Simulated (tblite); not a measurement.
# C5H14PSi: the cost of one run

The runs use tblite 0.8.0 and PySCF 2.14.0, with density-fitted response routines of our own; the level of theory stands in each step. All values are computed, except where a source is named. Atoms are numbered from 0 throughout.

### 1 Starting geometry

21 atoms, charge -1, multiplicity 1; geometry from: force field or distance geometry start.

Bonds of the start (Å): C0–C1 1.50, C1–C2 1.51, C2–C3 1.51, C2–C4 1.53, C2–P5 1.82, P5–Si6 2.19, C0–H7 1.12, C0–H8 1.12, C0–H9 1.13, C1–H10 1.12, C1–H11 1.13, C3–H12 1.08, C3–H13 1.12, C3–H14 1.14, C4–H15 1.09, C4–H16 1.12, C4–H17 1.11, Si6–H18 1.48, Si6–H19 1.45, Si6–H20 1.49.

### 2 Geometry optimisation with GFN2-xTB

Job settings and geometry (Å):

```
{"job": {"kind": "relax", "xc": "GFN2-xTB", "basis": "xTB"}, "charge": -1, "multiplicity": 1}
C     -1.859400    -1.556900    -0.010100
C     -0.761600    -0.868700     0.739000
C     -0.271900     0.410000     0.105100
C     -1.330100     1.469000    -0.050500
C      0.826500     1.014500     0.979600
P      0.531300     0.006000    -1.478000
Si     2.603800    -0.422500    -0.922000
H     -1.737200    -1.247300    -1.079000
H     -1.745400    -2.669400    -0.016600
H     -2.878900    -1.258300     0.361400
H     -1.039100    -0.690100     1.811200
H      0.097400    -1.608300     0.724700
H     -2.035800     1.323300    -0.856000
H     -0.780500     2.421300    -0.275300
H     -1.841000     1.566400     0.958700
H      1.535700     0.269800     1.349600
H      0.306400     1.592200     1.780100
H      1.322500     1.751000     0.305600
H      2.533500    -1.620300    -0.061300
H      3.464700    -0.628700    -2.075600
H      3.050300     0.763700    -0.136400
```

The run is started by

```bash
OMP_NUM_THREADS=1 python probes_run.py task.json out
```

The driver reads the jobs from task.json and runs them one after another.

Q: Estimate the wall time and peak memory of this first job on 1 thread of Arm Neoverse V1, shared host.

About 1.4 s, with a peak of 0.17 GiB.
